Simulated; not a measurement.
# H₉NOSi₂ (built from SMILES N[SiH3].O[SiH3]): search for a transition state

Wanted: the transition state of a four-centre ligand exchange (form Si1–O7, H2–H6 and break Si1–H2, H6–O7). The guess is relaxed with those distances held, a saddle search follows, and vibrations and two downhill relaxations check it.

Program: an electronic-structure code, Gaussian basis. Level of theory: PBE0-D4, def2-SVP first, then def2-TZVP. These are calculated values, not measurements.

152 further runs of the same task are left out: 152 set aside as unsound or not needed.

## 1. Starting geometry

The guess: 13 atoms, charge 0, spin multiplicity 1.

Atoms are counted from 1 here; the program's logs count them from 0.

Bond lengths: Si1–H3 1.480 Å, Si1–H4 1.454 Å, Si1–N5 1.718 Å, Si1–O7 1.793 Å, N5–H9 1.006 Å, N5–H10 1.006 Å, H6–O7 1.119 Å, O7–Si8 1.638 Å, Si8–H11 1.460 Å, Si8–H12 1.457 Å, Si8–H13 1.459 Å. Angles: H3–Si1–H4 102.2°, H3–Si1–N5 98.6°, H3–Si1–O7 95.9°, H4–Si1–N5 131.9°, H4–Si1–O7 110.9°, N5–Si1–O7 109.4°, Si1–N5–H9 116.8°, Si1–N5–H10 118.7°, H9–N5–H10 110.1°, Si1–O7–H6 84.6°, Si1–O7–Si8 139.9°, H6–O7–Si8 135.5°, O7–Si8–H11 102.4°, O7–Si8–H12 108.9°, O7–Si8–H13 108.1°, H11–Si8–H12 112.7°, H11–Si8–H13 112.4°, H12–Si8–H13 111.8°.

As a file:

```
atom    x (Å)    y (Å)    z (Å)
 Si1  -0.8635   0.4385   0.5865
  H2  -0.0853  -0.8768   1.8623
  H3  -1.2364   1.2309  -0.6061
  H4  -2.1206  -0.2042   0.9327
  N5   0.0805   1.6235   1.3964
  H6   0.3883  -1.1419   0.7365
  O7   0.2202  -0.6988  -0.2777
 Si8   0.7523  -1.0152  -1.7942
  H9  -0.2426   2.5753   1.3445
 H10   0.4154   1.4224   2.3240
 H11   1.6325  -2.1616  -1.5858
 H12   1.4624   0.1537  -2.2979
 H13  -0.4034  -1.3457  -2.6212
```

Distances that are to change: Si1–O7 1.79 Å, H2–H6 1.25 Å, Si1–H2 1.99 Å, H6–O7 1.12 Å.

## 2. Constrained relaxation of the guess

hold/in.yaml

```yaml
crystal:
  periodic: [false, false, false]
  atoms:
    - {symbol: Si, position_ang: [-0.863500, 0.438500, 0.586500]}
    - {symbol: H, position_ang: [-0.085300, -0.876800, 1.862300]}
    - {symbol: H, position_ang: [-1.236400, 1.230900, -0.606100]}
    - {symbol: H, position_ang: [-2.120600, -0.204200, 0.932700]}
    - {symbol: N, position_ang: [0.080500, 1.623500, 1.396400]}
    - {symbol: H, position_ang: [0.388300, -1.141900, 0.736500]}
    - {symbol: O, position_ang: [0.220200, -0.698800, -0.277700]}
    - {symbol: Si, position_ang: [0.752300, -1.015200, -1.794200]}
    - {symbol: H, position_ang: [-0.242600, 2.575300, 1.344500]}
    - {symbol: H, position_ang: [0.415400, 1.422400, 2.324000]}
    - {symbol: H, position_ang: [1.632500, -2.161600, -1.585800]}
    - {symbol: H, position_ang: [1.462400, 0.153700, -2.297900]}
    - {symbol: H, position_ang: [-0.403400, -1.345700, -2.621200]}
basis:
  gaussian: {orbitals: def2-SVP}
hamiltonian: {xc: pbe0, dispersion: d4}
relax: {f_tol: 0.04, max_steps: 150, escape_saddle: false, constraints: [{distance: [0, 6]}, {distance: [1, 5]}, {distance: [0, 1]}, {distance: [5, 6]}]}
```

On the command line:

```console
> dft run in.yaml --threads 8 --pin off --events-out ev --progress --plain --max-ram 19148MiB
```

Further steps of the session: A starting Hessian; Saddle search in the small basis; Saddle search in triple zeta; Vibrations at the point found; Relaxing after a step of 0.30 Å one way along the mode; Relaxing after a step of 0.30 Å the other way along the mode.

Before running it: what results should come out? Wanted: imaginary mode; barrier from the start side; barrier from the end side; energy of the step; pairs that change; zero-point energy at the saddle.

As calculated:

| quantity | value |
| --- | --- |
| imaginary mode | 1035i cm⁻¹ |
| barrier from the start side | 28.1 kcal/mol |
| barrier from the end side | 52.3 kcal/mol |
| energy of the step | -24.1 kcal/mol |
| pairs that change | Si1–O7 formed, H2–H6 formed, Si1–H2 broken, H6–O7 broken |
| zero-point energy at the saddle | 2.399 eV |

**Reading.** The point has a single imaginary mode (1035i cm⁻¹), as a transition state must. The two relaxations end on the structures that were planned. At PBE0-D4/def2-TZVP the electronic barrier is 28.1 kcal/mol, about 47 kT at 298 K, and the step runs 24.1 kcal/mol downhill. The barrier is thin enough for tunnelling; the leading (Wigner) term alone is a factor of 2.0 at 298 K. A step off the saddle overshot and began above it in energy, so the link to its end is likely but not proven. The ends are the nearest minima, not always the lowest complexes.

Time and hardware: 160 of the runs behind this (inputs of 2 to 13 atoms) took 0.1 s to 1.9 min of wall time each (median 1.7 s), on 8 threads of Intel Xeon Platinum 8259CL. Of these: PBE0-D4/def2-SVP (5 runs, 13 atoms), 0.65 to 62 s each; PBE0-D4/def2-TZVP relaxation (4 runs, 2 to 11 atoms), 0.15 to 25 s each; PBE0-D4/def2-TZVP vibrational analysis (7 runs, 2 to 13 atoms), 0.2 s to 1.8 min each; PBE0-D4/def2-TZVP (2 runs, 13 atoms), 50 s to 1.9 min each. This isn't a like-for-like benchmark. The hosts were shared with other jobs. The program was a development build.
